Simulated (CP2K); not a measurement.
**C5H14N2 (bis(dimethylamino)methane) at MNDOD**

Aim: the energy difference between two shapes of C5H14N2 (bis(dimethylamino)methane) at MNDOD, from 2 runs. 

The calculation is run with CP2K 2026.2.

1 further run of the same task is left out (set aside as unsound or not needed).

### 1 The molecule

C5H14N2 has 21 atoms, charge 0, and is taken as a singlet. As SMILES, `CN(C)CN(C)C`. Geometry: relaxed at GFN2-xTB. This is one conformer, not always the lowest.

Some bond lengths: C1–N2 1.449 Å, N2–C3 1.446 Å, N2–C4 1.448 Å, C4–N5 1.448 Å, N5–C6 1.449 Å, N5–C7 1.446 Å, C1–H8 1.087 Å, C1–H9 1.089 Å, C1–H10 1.101 Å, C3–H11 1.102 Å, C3–H12 1.089 Å, C3–H13 1.089 Å, C4–H14 1.107 Å, C4–H15 1.107 Å, C6–H16 1.101 Å, C6–H17 1.089 Å. Some angles: C1–N2–C3 111.6°, C1–N2–C4 111.1°, C3–N2–C4 111.9°, N2–C4–N5 110.1°, C4–N5–C6 111.1°, C4–N5–C7 111.9°, C6–N5–C7 111.6°, N2–C1–H8 108.3°, N2–C1–H9 109.1°, N2–C1–H10 112.3°.

### 2 Energy and gradient at MNDOD

molecule.inp

```
&GLOBAL
  PROJECT molecule
  RUN_TYPE ENERGY_FORCE
  PRINT_LEVEL MEDIUM
&END

&FORCE_EVAL
  METHOD QUICKSTEP
  &DFT
    CHARGE 0
    MULTIPLICITY 1
    &QS
      METHOD MNDOD
      EPS_DEFAULT 1.0E-10
      &SE
        &COULOMB
          CUTOFF [angstrom] 50
          RC_RANGE [angstrom] 0
        &END
        &EXCHANGE
          CUTOFF [angstrom] 50
          RC_RANGE [angstrom] 0
        &END
      &END
    &END
    &POISSON
      PERIODIC NONE
      POISSON_SOLVER ANALYTIC
    &END
    # self-consistent field
    &SCF
      SCF_GUESS ATOMIC
      EPS_SCF 1.0E-07
      MAX_SCF 30
      &OT ON
        MINIMIZER DIIS
        PRECONDITIONER FULL_SINGLE_INVERSE
      &END
      &OUTER_SCF
        EPS_SCF 1.0E-07
        MAX_SCF 5
      &END
    &END
    &PRINT
      &MOMENTS
        PERIODIC F
        REFERENCE COM
        MAX_MOMENT 1
      &END
      &MO_CUBES
        NLUMO 3
        NHOMO -1
        WRITE_CUBE F
      &END
      &HIRSHFELD OFF
      &END
    &END
  &END
  &SUBSYS
    &CELL
      ABC [angstrom] 13.7 15.2 14.5
      PERIODIC NONE
    &END
    &COORD
      C      1.211480    -1.585520    -0.248350
      N     -0.018820    -0.971100    -0.704280
      C     -0.978760    -1.961560    -1.137800
      C     -0.568720    -0.091440     0.305650
      N      0.328230     1.020830     0.539450
      C      0.450200     1.850960    -0.641670
      C     -0.063820     1.795750     1.695410
      H      1.877350    -0.799940     0.099100
      H      1.675880    -2.112000    -1.080580
      H      1.043450    -2.298980     0.573540
      H     -1.297100    -2.634000    -0.324420
      H     -0.529840    -2.562360    -1.927400
      H     -1.859150    -1.461110    -1.539590
      H     -0.713530    -0.617280     1.269050
      H     -1.559890     0.251950    -0.048250
      H     -0.483680     2.385680    -0.875410
      H      1.242870     2.580590    -0.483300
      H      0.709250     1.212710    -1.482460
      H     -1.059470     2.255660     1.584860
      H     -0.073430     1.153620     2.575600
      H      0.667490     2.587550     1.850870
    &END
    &TOPOLOGY
      &CENTER_COORDINATES
      &END
    &END
  &END
  &PRINT
    &FORCES ON
    &END
  &END
&END
```

Command:

```
$ OMP_NUM_THREADS=1 cp2k.psmp -i molecule.inp > molecule.out 2>&1
```

The log of the run:

```text
CP2K| version string:                                       CP2K version 2026.2
[...]
 GLOBAL| Method name                                                        CP2K
[...]
 GLOBAL| Run type                                                   ENERGY_FORCE
[...]
                             - Atoms:                                         21
[...]
                             - Spherical basis functions:                     42
[...]
 Number of electrons:                                                         44
[...]
     1 OT DIIS     0.80E-01    0.0     0.25866101       -34.5121850809 -3.45E+01
[...]
    18 OT DIIS     0.80E-01    0.0     0.00000010       -46.0008708629 -6.10E-12
  *** SCF run converged in    18 steps ***
  Core-core repulsion energy [eV]:                           4777.05909731776956
  Core Hamiltonian energy [eV]:                             -1909.47821752308801
  Two-electron integral energy [eV]:                        -8238.65646916032165
  Electronic energy [eV]:                                   -6028.80645210324838
  Total energy [eV]:                                        -1251.74735478547882
  Atomic reference energy [eV]:                              1252.80702803433428
  Heat of formation [kcal/mol]:                                24.43664757752355
[...]
 SE_DIPOLE| Moment [Debye]          1.04406645       0.16782271      -0.55771325
 SE_DIPOLE| Derivative [a.u.]       0.00000000       0.00000000       0.00000000
 *** WARNING in qs_scf_post_se.F:140 :: Printing of MO cube files not ***
 *** implemented for Semi-Empirical method.                           ***
 ENERGY| Total FORCE_EVAL ( QS ) energy [hartree]            -46.000870862873086
 FORCES| Atomic forces [hartree/bohr]
 FORCES|   Atom     x               y               z               |f|
 FORCES|      1  9.98319757E-03 -4.97657383E-03  3.58592218E-04   1.11606052E-02
 FORCES|      2  4.63687095E-03 -3.11435785E-03 -5.00115861E-03   7.49742519E-03
 FORCES|      3 -7.98772689E-03 -6.61421773E-03 -4.34445312E-03   1.12439286E-02
 FORCES|      4 -1.78347256E-02 -2.85839690E-03  9.59377510E-03   2.04520999E-02
 FORCES|      5  5.75151372E-03  4.73219113E-03 -5.50404411E-04   7.46836582E-03
 FORCES|      6  3.82086930E-03  7.14653183E-03 -7.73424494E-03   1.12022544E-02
 FORCES|      7 -2.24855149E-03  4.94208510E-03  9.89707371E-03   1.12885897E-02
 FORCES|      8  2.24032264E-02  6.98449166E-03  6.61160579E-03   2.43803406E-02
 FORCES|      9  1.25490475E-02 -1.07802784E-02 -1.35170767E-02   2.13636223E-02
 FORCES|     10  3.16343005E-03 -1.10782594E-02  1.07827130E-02   1.57797978E-02
 FORCES|     11 -7.14860682E-03 -1.06691076E-02  7.04550410E-03   1.46482615E-02
 FORCES|     12  4.28462115E-03 -1.34984194E-02 -1.61152525E-02   2.14538264E-02
 FORCES|     13 -1.80743974E-02  5.25123175E-03 -9.19347534E-03   2.09470586E-02
[...]
```

Run time: 0.69 s. Hardware: 1 thread of Arm Neoverse V1, shared host.

### 3 The distorted shape at the same level

qs.inp

```
&FORCE_EVAL
    METHOD QUICKSTEP
    &DFT
        &QS
            METHOD MNDOD
            EPS_DEFAULT 1.0E-10
            &SE
                &COULOMB
                    CUTOFF [angstrom] 50
                    RC_RANGE [angstrom] 0
                &END COULOMB
                &EXCHANGE
                    CUTOFF [angstrom] 50
                    RC_RANGE [angstrom] 0
                &END EXCHANGE
            &END SE
        &END QS
        &POISSON
            PERIODIC NONE
            POISSON_SOLVER ANALYTIC
        &END POISSON
        &SCF
            SCF_GUESS ATOMIC
            EPS_SCF 1.0E-07
            MAX_SCF 30
            &OT
                MINIMIZER DIIS
                PRECONDITIONER FULL_SINGLE_INVERSE
            &END OT
            &OUTER_SCF
                EPS_SCF 1.0E-07
                MAX_SCF 5
            &END OUTER_SCF
        &END SCF
        &PRINT
            &MOMENTS
                PERIODIC F
                REFERENCE COM
                MAX_MOMENT 1
            &END MOMENTS
            &MO_CUBES
                NLUMO 3
                NHOMO -1
                WRITE_CUBE F
            &END MO_CUBES
            &HIRSHFELD OFF
            &END HIRSHFELD
        &END PRINT
    &END DFT
    &SUBSYS
        &CELL
            ABC 13.8 15.2 14.6
            PERIODIC NONE
        &END CELL
        &COORD
            C      1.234159    -1.590221    -0.258746
            N     -0.032523    -0.946962    -0.718194
            C     -0.984593    -1.972143    -1.161193
            C     -0.547300    -0.116770     0.318311
            N      0.349678     1.001423     0.544606
            C      0.424342     1.838398    -0.641966
            C     -0.044960     1.781700     1.682132
            H      1.889733    -0.809939     0.111639
            H      1.618293    -2.108744    -1.069293
            H      1.042751    -2.326216     0.531628
            H     -1.314525    -2.645930    -0.350098
            H     -0.501458    -2.572891    -1.956913
            H     -1.862100    -1.452298    -1.537031
            H     -0.723791    -0.628505     1.231717
            H     -1.551656     0.267294    -0.054331
            H     -0.485168     2.361253    -0.870843
            H      1.200997     2.600951    -0.478648
            H      0.738976     1.226691    -1.486034
            H     -1.056418     2.239466     1.559091
            H     -0.031456     1.146341     2.602623
            H      0.667669     2.584999     1.855334
        &END COORD
        &TOPOLOGY
            &CENTER_COORDINATES
            &END CENTER_COORDINATES
        &END TOPOLOGY
    &END SUBSYS
    &PRINT
        &FORCES ON
        &END FORCES
    &END PRINT
&END FORCE_EVAL

&GLOBAL
    PROJECT_NAME qs
    RUN_TYPE ENERGY_FORCE
    PRINT_LEVEL MEDIUM
&END GLOBAL
```

Command:

```
$ OMP_NUM_THREADS=1 cp2k.psmp -i qs.inp > qs.out 2>&1
```

The log of the run, shortened:

```text
CP2K| version string:                                       CP2K version 2026.2
[...]
 GLOBAL| Method name                                                        CP2K
[...]
 GLOBAL| Run type                                                   ENERGY_FORCE
[...]
                             - Atoms:                                         21
[...]
                             - Spherical basis functions:                     42
[...]
 Number of electrons:                                                         44
[...]
     1 OT DIIS     0.80E-01    0.0     0.25679772       -34.5011349221 -3.45E+01
[...]
    19 OT DIIS     0.80E-01    0.0     0.00000008       -45.9900208029 -2.10E-12
  *** SCF run converged in    19 steps ***
  Core-core repulsion energy [eV]:                           4777.50948568129934
  Core Hamiltonian energy [eV]:                             -1909.26902488372616
  Two-electron integral energy [eV]:                        -8239.38514087114891
  Electronic energy [eV]:                                   -6028.96159531930061
  Total energy [eV]:                                        -1251.45210963800105
  Atomic reference energy [eV]:                              1252.80702803433428
  Heat of formation [kcal/mol]:                                31.24516296250943
[...]
 SE_DIPOLE| Moment [Debye]          0.97496004       0.41436603      -0.54103414
 SE_DIPOLE| Derivative [a.u.]       0.00000000       0.00000000       0.00000000
 *** WARNING in qs_scf_post_se.F:140 :: Printing of MO cube files not ***
 *** implemented for Semi-Empirical method.                           ***
 ENERGY| Total FORCE_EVAL ( QS ) energy [hartree]            -45.990020802874440
[...]
```

It took 0.7 s on 1 thread of Arm Neoverse V1, shared host.

### 4 Results

Level: MNDOD.

```
                                                  quantity          value
                                 first shape: total energy   -46.00087 Eh
                                first shape: dipole moment         1.20 D
    first shape: heat of formation at this unrelaxed shape  24.4 kcal/mol
                     first shape: largest force on an atom     1.254 eV/Å
                             distorted shape: total energy   -45.99002 Eh
                            distorted shape: dipole moment         1.19 D
distorted shape: heat of formation at this unrelaxed shape  31.2 kcal/mol
                 distorted shape: largest force on an atom     3.446 eV/Å
                    energy change with the atoms displaced       0.295 eV
```

With the atoms displaced the energy rises by 0.30 eV (6.8 kcal/mol). The first shape isn't relaxed at this level, so the change isn't measured from a minimum. The largest force (first shape) is 1.25 eV/Å: the shape isn't a stationary point for this species at this level.
